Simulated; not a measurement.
A first try at a short molecular-dynamics run of C2H5BSn, SMILES [BH2][SnH2][C]#C, using the program's Python interface.

`c2h5bsn_md.py`
```python
import dft as az
import numpy as np

geometry_ang = [
    ("B", (-1.0757, 1.3203, -0.9605)),
    ("Sn", (0.0729, -0.492, -0.7868)),
    ("C", (0.7081, -0.6833, 1.175)),
    ("C", (1.1972, -0.7861, 2.3227)),
    ("H", (-1.5925, 1.6547, -2.0319)),
    ("H", (-1.293, 2.0714, -0.0304)),
    ("H", (1.4827, -0.4, -1.8566)),
    ("H", (-0.8737, -1.8532, -1.216)),
    ("H", (1.4626, -0.8781, 3.3674)),
]
molecule = az.Crystal.molecule()
for symbol, xyz in geometry_ang:
    molecule = molecule.atom(symbol, xyz)

base = (
    molecule.calculation()
    .basis(gaussian="def2-SVP")
    .functional("hf")
    .occupations("fermi_dirac", width=0.1)
    .md("nve", timestep=0.25, steps=20, temperature=200, initial_velocities="maxwell_boltzmann", seed=30)
)
frames = []
base.session().plan().execute(on_event=lambda e: frames.append(e["data"]) if e["event"] == "md_step" else None)
print("t (fs)   E_pot (eV)      E_kin (eV)   T (K)   d(0-1) (A)")
for f in frames[::1]:
    xyz = np.array(f["positions_ang"])
    print(f"{f['time_fs']:6.2f} {f['lagrangian_ev']:14.5f} {f['e_kin_ev']:10.5f} {f['temperature_k']:8.1f} {np.linalg.norm(xyz[0] - xyz[1]):9.4f}")
kept = np.array([f["conserved_ev"] for f in frames])
print(f"conserved energy moves by at most {1000 * np.ptp(kept):.3f} meV")
symbols = [site.symbol for site in molecule.cartesian_sites]
with open("last_frame.xyz", "w") as handle:
    handle.write(f"{len(symbols)}\nt = {frames[-1]['time_fs']} fs\n")
    handle.writelines("{:2s} {:10.5f} {:10.5f} {:10.5f}\n".format(s, *xyz) for s, xyz in zip(symbols, frames[-1]["positions_ang"]))
```

```console
$ python c2h5bsn_md.py
Traceback (most recent call last):
  File "c2h5bsn_md.py", line 27, in <module>
    base.session().plan().execute(on_event=lambda e: frames.append(e["data"]) if e["event"] == "md_step" else None)
    ~~~~~~~~~~~~^^
  ...
dft.RefusalError: invalid value for `basis.gaussian`: such a run doesn't read scf.occupations; remove what it names
$ echo $?
1
```
(Library frames cut from the traceback.)

What is wrong, and how is it mended?

The fault: in this program a Gaussian-basis run takes no smearing. The change:

```diff
--- before
+++ after
@@ -22,3 +22,2 @@
     .functional("hf")
-    .occupations("fermi_dirac", width=0.1)
     .md("nve", timestep=0.25, steps=20, temperature=200, initial_velocities="maxwell_boltzmann", seed=30)
```

The mended script runs so:

Running `python c2h5bsn_md.py` prints:
```text
t (fs)   E_pot (eV)      E_kin (eV)   T (K)   d(0-1) (A)
  0.00    -8611.40875    0.18096    200.0    2.1526
  0.25    -8611.41438    0.18658    206.2    2.1526
  0.50    -8611.42314    0.19532    215.9    2.1528
  0.75    -8611.43472    0.20688    228.6    2.1531
  1.00    -8611.44877    0.22090    244.1    2.1536
  1.25    -8611.46486    0.23697    261.9    2.1542
  1.50    -8611.48253    0.25460    281.4    2.1549
  1.75    -8611.50123    0.27326    302.0    2.1558
  2.00    -8611.52036    0.29235    323.1    2.1569
  2.25    -8611.53922    0.31116    343.9    2.1580
  2.50    -8611.55708    0.32896    363.6    2.1593
  2.75    -8611.57312    0.34495    381.2    2.1607
  3.00    -8611.58654    0.35832    396.0    2.1622
  3.25    -8611.59656    0.36830    407.0    2.1638
  3.50    -8611.60253    0.37424    413.6    2.1655
  3.75    -8611.60394    0.37562    415.1    2.1673
  4.00    -8611.60051    0.37219    411.3    2.1691
  4.25    -8611.59226    0.36396    402.2    2.1711
  4.50    -8611.57950    0.35124    388.2    2.1731
  4.75    -8611.56287    0.33466    369.9    2.1751
  5.00    -8611.54329    0.31516    348.3    2.1772
conserved energy moves by at most 0.535 meV
```

`last_frame.xyz`, as written:
```text
9
t = 5.0 fs
B    -1.06518    1.35388   -0.95628
Sn    0.07088   -0.49596   -0.78945
C     0.74427   -0.70474    1.21671
C     1.17568   -0.76229    2.30389
H    -1.57518    1.62563   -1.95962
H    -1.38547    2.04278   -0.05297
H     1.45124   -0.31914   -1.74864
H    -0.85411   -1.82181   -1.32937
H     1.49977   -0.85434    3.31717
```

Reading the output:
- Total energies depend on the basis set; only differences at equal settings carry meaning.
- The trajectory is only some femtoseconds long, so its temperature is not equilibrated; where the script doesn't relax first, it starts from a rough generated geometry.
- def2 sets replace the cores of elements past krypton by effective core potentials.
- The temperature counts the internal degrees of freedom alone.
- Timing: 36 s on 1 thread of Intel(R) Xeon(R) 6975P-C (Granite Rapids), with other jobs on the host, peak memory 0.26 GiB.

(Lines on the test bed's own set-up are left out of the output.)
